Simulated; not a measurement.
# TlPd3: one candidate structure, part 2 of 3

Aim: relax TlPd3 from this start, A15 type (Pm-3n, No. 223), and see where it ends.

DFT PBE, scalar-relativistic, plane waves, PAW. The steps go on from the part before.

## 3. Rough relaxation on the coarse mesh

Contents of input.yaml:

```yaml
crystal:
  lattice:
    - [5.1350892727, 0.0, 0.0]
    - [0.0, 5.1350892727, 0.0]
    - [0.0, 0.0, 5.1350892727]
  atoms:
    - { symbol: Tl, position: [0.0, 0.0, 0.0] }
    - { symbol: Tl, position: [0.5, 0.5, 0.5] }
    - { symbol: Pd, position: [0.0, 0.5, 0.25] }
    - { symbol: Pd, position: [0.0, 0.5, 0.75] }
    - { symbol: Pd, position: [0.25, 0.0, 0.5] }
    - { symbol: Pd, position: [0.75, 0.0, 0.5] }
    - { symbol: Pd, position: [0.5, 0.75, 0.0] }
    - { symbol: Pd, position: [0.5, 0.25, 0.0] }
basis:
  ecutwfc: 420
kpoints:
  mp_grid: { grid: [4, 4, 4] }
hamiltonian:
  xc: pbe
scf:
  occupations: { method: gaussian, width: 0.1 }
  lower_state_search: "off"
output:
  forces: true
  stress: true
  eigenvalues: true
relax:
  adjacent_minimum: "off"
  f_tol: 0.04
  max_steps: 70
  cell: { stress_tol: 0.4 }
```

Launch:

```console
$ dft run input.yaml --threads 1 --pin off --max-ram 2560MiB --backend cpu --events-out ev --progress --plain --runs-dir out
```

Output:

```text
Warning: RAYON_NUM_THREADS=1 ignored (pool sized by the plan → 1); use --threads N
Engine: dft, aarch64-unknown-linux-gnu
Pseudopotentials: kind: paw
Pseudopotential: Tl, paw, valence charge 13, recommended cutoff 420 eV (normal), Tl.paw
Pseudopotential: Pd, paw, valence charge 18, recommended cutoff 420 eV (normal), Pd.paw
Functional definition: PBE
  parameter kappa = 0.804
  parameter beta = 0.06672455060314922
  exchange = pbe_x(kappa = kappa, mu = beta*pi^2/3)
  correlation = pbe_c(beta = beta)
Crystal: 8 atoms, lattice volume = 135.408 Å³
Basis set: ecut = 420 eV, 2601 PW (Γ), exchange–correlation on 72×72×72 points (8 copies of the dense FFT grid, shifted against one another)
Bands: 81, of which v1, the nominal top of the filled ones, is band 67 counted from 1 (66 counted from 0)
Symmetry: 48 space group operations
Space group: Pm-3n (ITA 223), of the structure as read, at distance tolerance 5.1e-5 Å
k-points: 10 of 64
Non-local potential: Tl, projectors of the file, l = 0: 2, l = 1: 2, l = 2: 2, l = 3: 1
Non-local potential: Pd, projectors of the file, l = 0: 2, l = 1: 2, l = 2: 2, l = 3: 1
PAW form: soft (Blöchl's): semilocal exchange-correlation on the pseudo side does not see the compensation charge
PAW one-centre angular grid: Tl, 590 points (default); XC on 64 Gauss nodes
PAW one-centre angular grid: Pd, 590 points (default); XC on 64 Gauss nodes
Initial density: superposition of atomic densities (neutral atoms: chi_scale 0, normalization atom), corrected by the library's trained network
Initial wavefunctions: pseudopotential atomic-orbital guess
Functional: x = pbe(κ = 0.804, μ = 0.2195149727645171), c = pbe(β = 0.06672455060314922)
SCF iter   1: F=—  HF=-64725.653773 eV  |F-HF|=—  |Δ(HF+E_count)|=         —  Δρ=9.56e-3  dr2=6.53e-2  ethr=1.77e-3  ⟨swp⟩=5.3  Hψ=2906  notcnv=0  defer=14
preconditioner: auto → Kerker (q_TF=auto, 2.724 Å⁻¹)  [metal: Δε(μ)=0.060 eV  Ē_g=10.198 eV  σ=0.100 eV  W_gap=0.33  n_scr=32 (ndim 8)  ℏωp=29.6 eV  f_vac=0.000  D(μ)=4.79/eV (n_scr^D=32)]
SCF iter   2: F=—  HF=-64725.639610 eV  |F-HF|=—  |Δ(HF+E_count)|=   1.42e-2  Δρ=3.95e-3  dr2=1.37e-2  ethr=4.87e-5  ⟨swp⟩=1.0  Hψ=940  notcnv=0  defer=20
SCF iter   3: F=—  HF=-64725.635681 eV  |F-HF|=—  |Δ(HF+E_count)|=   3.93e-3  Δρ=6.27e-4  dr2=7.38e-4  ethr=1.03e-5  ⟨swp⟩=2.3  Hψ=1141  notcnv=0  defer=20
SCF iter   4: F=—  HF=-64725.635530 eV  |F-HF|=—  |Δ(HF+E_count)|=   1.51e-4  Δρ=1.89e-4  dr2=5.85e-5  ethr=5.51e-7  ⟨swp⟩=2.0  Hψ=1042  notcnv=0  defer=20
SCF iter   5: F=—  HF=-64725.635651 eV  |F-HF|=—  |Δ(HF+E_count)|=   1.21e-4  Δρ=4.48e-5  dr2=2.52e-6  ethr=4.37e-8  ⟨swp⟩=2.2  Hψ=1155  notcnv=0  defer=20
SCF iter   6: F=—  HF=-64725.635651 eV  |F-HF|=—  |Δ(HF+E_count)|=   2.64e-7  Δρ=9.54e-6  dr2=1.49e-7  ethr=1.88e-9  ⟨swp⟩=2.2  Hψ=1126  notcnv=0  defer=20
SCF iter   7: F=-64725.635650 eV  HF=-64725.635650 eV  |F-HF|=4.87e-10  |Δ(HF+E_count)|=   1.49e-8  Δρ=2.87e-6  dr2=8.50e-9  ethr=7.46e-11  ⟨swp⟩=7.6  Hψ=3146  notcnv=0
SCF 1 converged in 7 iterations: F = -64725.635650 eV  dr2 = 8.50e-9
relax step   1: F+E_penalty+E_count = -64725.63565050 eV  Δ(F+E_penalty+E_count) = +0.000e0 eV  max|allowed force component| = 5.566e-18 eV/Å  Δτ_max = 0.0000 Å  P = +4.740 GPa  Ω = 135.408 Å³  (7 SCF iters, dr2 threshold 1.00e-7 eV, accepted)
Crystal: 8 atoms, lattice volume = 146.546 Å³
Basis set: ecut = 420 eV, 2897 PW (Γ), exchange–correlation on 72×72×72 points (8 copies of the dense FFT grid, shifted against one another)
Initial density: handed on by an earlier stage of this run
Initial wavefunctions: those handed on with the density
iter 1 solved again at ethr=1.45e-4 eV; its pass at ethr=3.10e-3 eV (dr2=1.94e-1 eV) is discarded
SCF iter   1: F=—  HF=-64725.639826 eV  |F-HF|=—  |Δ(HF+E_count)|=         —  Δρ=9.35e-3  dr2=2.00e-1  ethr=1.45e-4  ⟨swp⟩=1.2  Hψ=3313  notcnv=0
preconditioner: auto → Kerker (q_TF=auto, 2.688 Å⁻¹)  [metal: Δε(μ)=0.163 eV  Ē_g=9.669 eV  σ=0.100 eV  W_gap=0.49  n_scr=56 (ndim 8)  ℏωp=28.4 eV  f_vac=0.000  D(μ)=5.26/eV (n_scr^D=32)]
SCF iter   2: F=—  HF=-64725.610304 eV  |F-HF|=—  |Δ(HF+E_count)|=   2.95e-2  Δρ=4.93e-3  dr2=5.79e-2  ethr=1.45e-4  ⟨swp⟩=1.0  Hψ=810  notcnv=0
preconditioner: auto → Resta (q_TF=auto, 2.688 Å⁻¹)  ε∞=9.7  [insulator: Δε(μ)=0.160 eV  Ē_g=9.659 eV  σ=0.100 eV  W_gap=0.53  n_scr=56 (ndim 8)  ℏωp=28.4 eV  f_vac=0.000  D(μ)=5.76/eV (n_scr^D=56)  ε∞_Penn≈9.7]
SCF iter   3: F=—  HF=-64725.598713 eV  |F-HF|=—  |Δ(HF+E_count)|=   1.16e-2  Δρ=9.70e-4  dr2=2.40e-3  ethr=4.32e-5  ⟨swp⟩=1.8  Hψ=934  notcnv=0
SCF iter   4: F=—  HF=-64725.598465 eV  |F-HF|=—  |Δ(HF+E_count)|=   2.49e-4  Δρ=2.11e-4  dr2=4.74e-5  ethr=1.79e-6  ⟨swp⟩=2.1  Hψ=1116  notcnv=0
SCF iter   5: F=—  HF=-64725.598434 eV  |F-HF|=—  |Δ(HF+E_count)|=   3.04e-5  Δρ=3.31e-5  dr2=1.60e-6  ethr=3.54e-8  ⟨swp⟩=2.2  Hψ=1217  notcnv=0
SCF iter   6: F=-64725.598434 eV  HF=-64725.598434 eV  |F-HF|=6.40e-9  |Δ(HF+E_count)|=   2.36e-8  Δρ=7.06e-6  dr2=7.26e-8  ethr=5.97e-10  ⟨swp⟩=6.5  Hψ=3041  notcnv=0
SCF 2 converged in 6 iterations: F = -64725.598434 eV  dr2 = 7.26e-8
relax step   2: F+E_penalty+E_count = -64725.59843431 eV  Δ(F+E_penalty+E_count) = +3.722e-2 eV  max|allowed force component| = 2.378e-17 eV/Å  Δτ_max = 0.0000 Å  P = -4.848 GPa  Ω = 146.546 Å³  energy of the carried Pulay correction = -4.509e-3 eV  (6 SCF iters, dr2 threshold 8.00e-7 eV, rejected (line search))
Crystal: 8 atoms, lattice volume = 140.694 Å³
Basis set: ecut = 420 eV, 2777 PW (Γ), exchange–correlation on 72×72×72 points (8 copies of the dense FFT grid, shifted against one another)
iter 1 solved again at ethr=3.75e-5 eV; its pass at ethr=3.10e-3 eV (dr2=5.03e-2 eV) is discarded
SCF iter   1: F=—  HF=-64725.711614 eV  |F-HF|=—  |Δ(HF+E_count)|=         —  Δρ=4.92e-3  dr2=5.13e-2  ethr=3.75e-5  ⟨swp⟩=2.0  Hψ=3321  notcnv=0
preconditioner: auto → Kerker (q_TF=auto, 2.706 Å⁻¹)  [metal: Δε(μ)=0.139 eV  Ē_g=9.946 eV  σ=0.100 eV  W_gap=0.49  n_scr=56 (ndim 8)  ℏωp=29.0 eV  f_vac=0.000  D(μ)=6.45/eV (n_scr^D=56)]
SCF iter   2: F=—  HF=-64725.703901 eV  |F-HF|=—  |Δ(HF+E_count)|=   7.71e-3  Δρ=2.55e-3  dr2=1.44e-2  ethr=3.75e-5  ⟨swp⟩=1.0  Hψ=810  notcnv=0
preconditioner: auto → Resta (q_TF=auto, 2.706 Å⁻¹)  ε∞=9.5  [insulator: Δε(μ)=0.152 eV  Ē_g=9.951 eV  σ=0.100 eV  W_gap=0.53  n_scr=56 (ndim 8)  ℏωp=29.0 eV  f_vac=0.000  D(μ)=6.25/eV (n_scr^D=56)  ε∞_Penn≈9.5]
SCF iter   3: F=—  HF=-64725.700948 eV  |F-HF|=—  |Δ(HF+E_count)|=   2.95e-3  Δρ=5.10e-4  dr2=6.23e-4  ethr=1.08e-5  ⟨swp⟩=2.0  Hψ=922  notcnv=0
SCF iter   4: F=—  HF=-64725.700865 eV  |F-HF|=—  |Δ(HF+E_count)|=   8.32e-5  Δρ=1.09e-4  dr2=1.20e-5  ethr=4.65e-7  ⟨swp⟩=2.0  Hψ=1098  notcnv=0
SCF iter   5: F=—  HF=-64725.700938 eV  |F-HF|=—  |Δ(HF+E_count)|=   7.31e-5  Δρ=1.72e-5  dr2=3.58e-7  ethr=8.99e-9  ⟨swp⟩=2.0  Hψ=1140  notcnv=0
SCF iter   6: F=—  HF=-64725.700942 eV  |F-HF|=—  |Δ(HF+E_count)|=   3.58e-6  Δρ=3.77e-6  dr2=1.83e-8  ethr=2.67e-10  ⟨swp⟩=2.2  Hψ=1200  notcnv=0
SCF iter   7: F=-64725.700942 eV  HF=-64725.700942 eV  |F-HF|=3.57e-10  |Δ(HF+E_count)|=   3.06e-9  Δρ=9.96e-7  dr2=1.33e-9  ethr=3.82e-12  ⟨swp⟩=5.3  Hψ=2760  notcnv=0
SCF 3 converged in 7 iterations: F = -64725.700942 eV  dr2 = 1.33e-9
relax step   3: F+E_penalty+E_count = -64725.70094154 eV  Δ(F+E_penalty+E_count) = -6.529e-2 eV  max|allowed force component| = 2.450e-17 eV/Å  Δτ_max = 0.0000 Å  P = -0.436 GPa  Ω = 140.694 Å³  energy of the carried Pulay correction = -2.185e-3 eV  (7 SCF iters, accepted)
Crystal: 8 atoms, lattice volume = 140.233 Å³
iter 1 solved again at ethr=1.67e-7 eV; its pass at ethr=3.10e-3 eV (dr2=2.24e-4 eV) is discarded
SCF iter   1: F=—  HF=-64725.701800 eV  |F-HF|=—  |Δ(HF+E_count)|=         —  Δρ=3.87e-4  dr2=3.17e-4  ethr=1.67e-7  ⟨swp⟩=2.0  Hψ=3007  notcnv=0
preconditioner: auto → Resta (q_TF=auto, 2.708 Å⁻¹)  ε∞=9.5  [insulator: Δε(μ)=0.159 eV  Ē_g=9.976 eV  σ=0.100 eV  W_gap=0.54  n_scr=56 (ndim 8)  ℏωp=29.1 eV  f_vac=0.000  D(μ)=6.05/eV (n_scr^D=56)  ε∞_Penn≈9.5]
SCF iter   2: F=—  HF=-64725.701823 eV  |F-HF|=—  |Δ(HF+E_count)|=   2.31e-5  Δρ=1.86e-4  dr2=7.24e-5  ethr=1.67e-7  ⟨swp⟩=1.5  Hψ=888  notcnv=0
SCF iter   3: F=—  HF=-64725.701808 eV  |F-HF|=—  |Δ(HF+E_count)|=   1.54e-5  Δρ=4.45e-5  dr2=4.64e-6  ethr=5.40e-8  ⟨swp⟩=1.5  Hψ=823  notcnv=0
iter 4 did not close the SCF: its close was put off for the readings that it lacked (scf_convergence_deferred on its scf_iter line)
SCF iter   4: F=-64725.701807 eV  HF=-64725.701807 eV  |F-HF|=5.55e-9  |Δ(HF+E_count)|=   7.72e-7  Δρ=8.74e-6  dr2=6.81e-8  ethr=3.46e-9  ⟨swp⟩=2.0  Hψ=1079  notcnv=0
iter 5 did not close the SCF: its close was put off for the readings that it lacked (scf_convergence_deferred on its scf_iter line)
SCF iter   5: F=-64725.701807 eV  HF=-64725.701807 eV  |F-HF|=1.89e-10  |Δ(HF+E_count)|=   7.41e-9  Δρ=1.58e-6  dr2=2.17e-9  ethr=5.08e-11  ⟨swp⟩=2.0  Hψ=1127  notcnv=0
SCF iter   6: F=-64725.701807 eV  HF=-64725.701807 eV  |F-HF|=7.28e-12  |Δ(HF+E_count)|=  6.55e-11  Δρ=3.32e-7  dr2=1.28e-10  ethr=1.62e-12  ⟨swp⟩=1.0  Hψ=2086  notcnv=0
SCF 4 converged in 6 iterations: F = -64725.701807 eV  dr2 = 1.28e-10
relax step   4: F+E_penalty+E_count = -64725.70180719 eV  Δ(F+E_penalty+E_count) = -8.656e-4 eV  max|allowed force component| = 2.136e-17 eV/Å  Δτ_max = 0.0000 Å  P = -0.034 GPa  Ω = 140.233 Å³  energy of the carried Pulay correction = -1.998e-3 eV  (6 SCF iters, dr2 threshold 4.75e-7 eV, accepted)
Initial wavefunctions: pseudopotential atomic-orbital guess (no wavefunctions were taken with the density)
iter 1 solved again at ethr=1.27e-8 eV; its pass at ethr=3.10e-3 eV (dr2=1.70e-5 eV) is discarded
SCF iter   1: F=—  HF=-64725.703116 eV  |F-HF|=—  |Δ(HF+E_count)|=         —  Δρ=2.43e-4  dr2=2.73e-6  ethr=1.27e-8  ⟨swp⟩=3.2  Hψ=5013  notcnv=0
preconditioner: auto → Resta (q_TF=auto, 2.708 Å⁻¹)  ε∞=9.5  [insulator: Δε(μ)=0.159 eV  Ē_g=9.976 eV  σ=0.100 eV  W_gap=0.54  n_scr=56 (ndim 8)  ℏωp=29.1 eV  f_vac=0.000  D(μ)=6.01/eV (n_scr^D=56)  ε∞_Penn≈9.5]
SCF iter   2: F=—  HF=-64725.703407 eV  |F-HF|=—  |Δ(HF+E_count)|=   2.91e-4  Δρ=1.23e-4  dr2=6.66e-7  ethr=2.04e-9  ⟨swp⟩=3.0  Hψ=1424  notcnv=0
SCF iter   3: F=—  HF=-64725.703482 eV  |F-HF|=—  |Δ(HF+E_count)|=   7.52e-5  Δρ=8.90e-6  dr2=8.12e-9  ethr=4.97e-10  ⟨swp⟩=2.9  Hψ=1452  notcnv=0
iter 4 did not close the SCF: its close was put off for the readings that it lacked (scf_convergence_deferred on its scf_iter line)
SCF iter   4: F=-64725.703483 eV  HF=-64725.703483 eV  |F-HF|=2.98e-10  |Δ(HF+E_count)|=   3.52e-7  Δρ=7.70e-7  dr2=4.39e-10  ethr=6.06e-12  ⟨swp⟩=2.5  Hψ=1369  notcnv=0
iter 5 did not close the SCF: its close was put off for the readings that it lacked (scf_convergence_deferred on its scf_iter line)
SCF iter   5: F=-64725.703483 eV  HF=-64725.703483 eV  |F-HF|=0.00e0  |Δ(HF+E_count)|=  4.51e-10  Δρ=1.24e-7  dr2=2.87e-11  ethr=1.00e-12  ⟨swp⟩=1.3  Hψ=816  notcnv=0
SCF iter   6: F=-64725.703483 eV  HF=-64725.703483 eV  |F-HF|=2.91e-11  |Δ(HF+E_count)|=    0.00e0  Δρ=1.86e-8  dr2=4.41e-13  ethr=1.00e-12  ⟨swp⟩=1.7  Hψ=1773  notcnv=0
SCF 5 converged in 6 iterations: F = -64725.703483 eV  dr2 = 4.41e-13
relax step   5: F+E_penalty+E_count = -64725.70348259 eV  Δ(F+E_penalty+E_count) = -1.675e-3 eV  max|allowed force component| = 1.832e-17 eV/Å  Δτ_max = 0.0000 Å  P = -0.049 GPa  Ω = 140.233 Å³  stress off target by 4.88e-2 GPa  SCF on the basis re-selected at this cell (its energy is not comparable with the rows above)  (6 SCF iters)
basis re-selected at this cell: Δ(F+E_penalty+E_count) = -1.675e-3 eV, ΔP = -0.015 GPa vs the last step (what re-selecting the basis moved, of the pressure what is left beyond the Pulay correction that the steps carried, after the strain that the cell walked since its last selection, with what the two solves' SCF thresholds leave and, on support functions, any second-order correction that the steps lacked; it is no measure of the basis error at this ecutwfc). This SCF's stress stands 4.88e-2 GPa from its target on what of the cell is left free (relax.cell.stress_tol is 4.00e-1 GPa) and its largest allowed force component is 1.83e-17 eV/Å (relax.f_tol is 4.00e-2 eV/Å): within both
SCF converged after 6 iterations
Free energy (F): -64725.703483 eV
Harris-Foulkes:  -64725.703483 eV  (|F-HF|=2.91e-11)
Internal energy: -64725.673416 eV  (E = F + TS)
E sigma→0 (E₀):  -64725.688449 eV
Entropy (-TS):   -0.030066 eV (-3.758 meV/atom)
Fermi energy:    16.577444 eV
--- Per-component energies (eV) ---
  E_band       = -946.788128
  E_kinetic    = 3765.183281
  E_local      = -13521.170345  (includes V_loc(G=0)·N_el)
  E_nonlocal   = 1945.113242
  E_hartree    = 5480.498312
  E_xc         = -1468.155566
  E_vxc        = -1548.048628  (∫ρ·V_xc dr)
  E_paw        = -42847.427554  (= ΣΔE_a)
  E_vpaw       = -2548.863457  (= ΣTr[D̂ρ^β])
  E_aug_tail   = 0.001148  (compensation charges beyond the density's cutoff)
  E_ewald      = -18079.715935
  E_smearing   = -0.030066  (= −TS)
  E_closure    = -0.000000  (closes the sum)
  Σ components = -64725.703483   (vs F -64725.703483, Δ=0.00e0)
--- Forces (eV/Å), atoms counted from 1 ---
  atom   1  Tl     0.00000000     0.00000000    -0.00000000
  atom   2  Tl    -0.00000000    -0.00000000     0.00000000
  atom   3  Pd     0.00000000     0.00000000    -0.00000000
  atom   4  Pd    -0.00000000    -0.00000000     0.00000000
  atom   5  Pd     0.00000000     0.00000000    -0.00000000
  atom   6  Pd    -0.00000000    -0.00000000     0.00000000
  atom   7  Pd     0.00000000     0.00000000     0.00000000
  atom   8  Pd     0.00000000    -0.00000000    -0.00000000
  max |Σ_I F_I| component: 1.16e-18 eV/Å
--- Stress (GPa, compression-positive) ---
       -0.048812      -0.000000      -0.000000
       -0.000000      -0.048812       0.000000
       -0.000000       0.000000      -0.048812
  P = ⅓ Tr σ = -0.0488 GPa (-0.488 kbar)
--- Band table (eV; the first three rows and the last of 10) ---
  k-point 0: bands = ["-67.0762", "-67.0694", "-67.0694", "-67.0323", "-67.0323", "-67.0323", "-33.0181", "-33.0181", "-32.9959", "-32.8600", "-32.8600", "-32.8600", "-32.8065", "-32.8065", "-32.8065", "-32.8009", "-32.8009", "-32.8009", "-32.7856", "-32.7856", "-32.7856", "-32.6125", "-32.6125", "-32.6125", "5.2833", "5.2833", "5.3448", "5.3448", "5.3518", "5.3518", "5.3518", "5.4499", "5.4499", "5.4499", "7.7790", "9.7361", "12.5738", "12.5738", "12.6093", "12.6093", "12.6093", "12.6790", "13.0057", "13.0057", "13.0057", "13.5933", "14.2103", "14.2103", "14.2103", "14.3008", "14.3008", "14.3008", "14.3490", "14.3490", "15.2216", "15.2216", "15.2216", "15.7045", "15.7045", "16.0349", "16.0349", "16.0349", "16.0489", "16.0489", "16.0489", "17.3364", "17.9593", "17.9593", "17.9593", "18.4598", "18.4598", "19.6760", "22.2029", "22.2029", "22.2029", "23.6032", "23.6032", "24.4149", "24.4149", "24.4149", "25.1499"]
  k-point 1: bands = ["-67.0743", "-67.0701", "-67.0649", "-67.0380", "-67.0323", "-67.0323", "-33.0165", "-33.0080", "-32.9516", "-32.8581", "-32.8581", "-32.8515", "-32.8140", "-32.8119", "-32.8119", "-32.7986", "-32.7947", "-32.7947", "-32.7881", "-32.7881", "-32.7878", "-32.6717", "-32.6126", "-32.6126", "5.2873", "5.3012", "5.3345", "5.3443", "5.3509", "5.3509", "5.3642", "5.4260", "5.4260", "5.4335", "8.1231", "9.5739", "12.2890", "12.3964", "12.7438", "12.7438", "12.9814", "13.1018", "13.1170", "13.1170", "13.1294", "13.4612", "13.7334", "13.8488", "13.8488", "14.2582", "14.4153", "14.4300", "14.6169", "14.6169", "15.1966", "15.2539", "15.2539", "15.5373", "15.5803", "15.9875", "15.9875", "16.0935", "16.0935", "16.1091", "16.1356", "16.1871", "17.5709", "17.9041", "17.9041", "18.0293", "19.5984", "20.6783", "21.0730", "21.0730", "22.1770", "22.1827", "24.5469", "24.5469", "24.8063", "25.5143", "25.5415"]
  k-point 2: bands = ["-67.0719", "-67.0719", "-67.0518", "-67.0518", "-67.0323", "-67.0323", "-33.0122", "-33.0122", "-32.8563", "-32.8563", "-32.8328", "-32.8328", "-32.8136", "-32.8136", "-32.8127", "-32.8127", "-32.7952", "-32.7952", "-32.7932", "-32.7932", "-32.7877", "-32.7877", "-32.6126", "-32.6126", "5.3054", "5.3054", "5.3333", "5.3333", "5.3489", "5.3489", "5.3969", "5.3969", "5.4037", "5.4037", "8.9476", "8.9476", "12.0323", "12.0323", "12.9666", "12.9666", "13.0315", "13.0315", "13.0566", "13.0566", "14.0261", "14.0261", "14.0441", "14.0441", "14.1067", "14.1067", "14.2201", "14.2201", "14.3322", "14.3322", "14.9863", "14.9863", "15.2802", "15.2802", "15.4443", "15.4443", "15.9255", "15.9255", "16.1722", "16.1722", "16.4871", "16.4871", "17.4642", "17.4642", "17.6643", "17.6643", "20.2195", "20.2195", "20.2971", "20.2971", "23.3633", "23.3633", "25.1749", "25.1749", "25.1970", "25.1970", "25.3669"]
  k-point 9: bands = ["-67.0520", "-67.0520", "-67.0520", "-67.0520", "-67.0520", "-67.0520", "-32.8447", "-32.8447", "-32.8285", "-32.8285", "-32.8285", "-32.8285", "-32.8285", "-32.8285", "-32.7983", "-32.7983", "-32.7983", "-32.7983", "-32.7979", "-32.7979", "-32.7979", "-32.7979", "-32.7979", "-32.7979", "5.3340", "5.3340", "5.3340", "5.3340", "5.3429", "5.3429", "5.3429", "5.3429", "5.3429", "5.3429", "9.7061", "9.7061", "13.1060", "13.1060", "13.1060", "13.1060", "13.1060", "13.1060", "13.7718", "13.7718", "13.7718", "13.7718", "13.7718", "13.7718", "14.3606", "14.3606", "14.3606", "14.3606", "14.3606", "14.3606", "14.6325", "14.6325", "14.6325", "14.6325", "15.3882", "15.3882", "15.3882", "15.3882", "15.3882", "15.3882", "16.3750", "16.3750", "16.5361", "16.5361", "16.5361", "16.5361", "16.5361", "16.5361", "25.0283", "25.0283", "26.7634", "26.7634", "26.7634", "26.7634", "26.7634", "26.7634", "28.1684"]
--- Relaxed structure (4 steps of the walk, 3 accepted, 1 SCFs on fresh bases) ---
  F+E_penalty+E_count = -64725.70348259 eV   max|allowed force component| = 1.832e-17 eV/Å   (the final SCF, on the basis selected at the relaxed cell)
  cell:  # Å, volume = 140.2332 Å³
    - [5.195375020344223, 1.1234591342258875e-33, -6.4197664812907865e-34]
    - [3.530871564709932e-34, 5.195375020344223, 0.0]
    - [-6.4197664812907865e-34, 0.0, 5.195375020344223]
  atoms:
    - { symbol: Tl, position: [-2.881265500291962e-36, -2.527211688815408e-36, 2.2525147661180804e-36] }
    - { symbol: Tl, position: [0.49999999999999994, 0.49999999999999994, 0.49999999999999994] }
    - { symbol: Pd, position: [8.448456466957789e-36, 0.49999999999999994, 0.24999999999999997] }
    - { symbol: Pd, position: [3.760295652923423e-36, 0.49999999999999994, 0.7499999999999999] }
    - { symbol: Pd, position: [0.24999999999999997, -2.1365316209792072e-36, 0.49999999999999994] }
    - { symbol: Pd, position: [0.7499999999999999, 2.551629193055175e-36, 0.49999999999999994] }
    - { symbol: Pd, position: [0.49999999999999994, 0.7499999999999999, 3.424554969626683e-36] }
    - { symbol: Pd, position: [0.49999999999999994, 0.24999999999999997, 2.991144269370952e-37] }
```

Wall time 27 s (1 thread of Arm Neoverse V2, shared host); peak memory 0.43 GiB.

The steps of the relaxation:

```csv
step,E - E(step 1) (eV/cell),largest force component (eV/Å),pressure (GPa),volume (Å³)
1,0.0000,0.0000,4.74,135.41
2,0.0372,0.0000,-4.85,146.55
3,-0.0653,0.0000,-0.44,140.69
4,-0.0662,0.0000,-0.03,140.23
5,-0.0678,0.0000,-0.05,140.23
```

Step 1 is the start. Step 5 repeats the geometry before it on a plane-wave basis chosen anew for that cell, so its energy need not be comparable with the rows above. Step 2 was tried and not accepted.

|  | before | after | change |
| --- | --- | --- | --- |
| a (Å) | 5.135 | 5.195 | +1.2 % |
| b (Å) | 5.135 | 5.195 | +1.2 % |
| c (Å) | 5.135 | 5.195 | +1.2 % |
| volume (Å³/atom) | 16.93 | 17.53 | +3.6 % |
| shortest distance (Å) | 2.568 | 2.598 | +1.2 % |
| space group (0.01 Å) | Pm-3n | Pm-3n | same |

Forces and stress were held to the start's 48 operations: a distortion of lower symmetry was not tested.

[end of part 2 of 3]
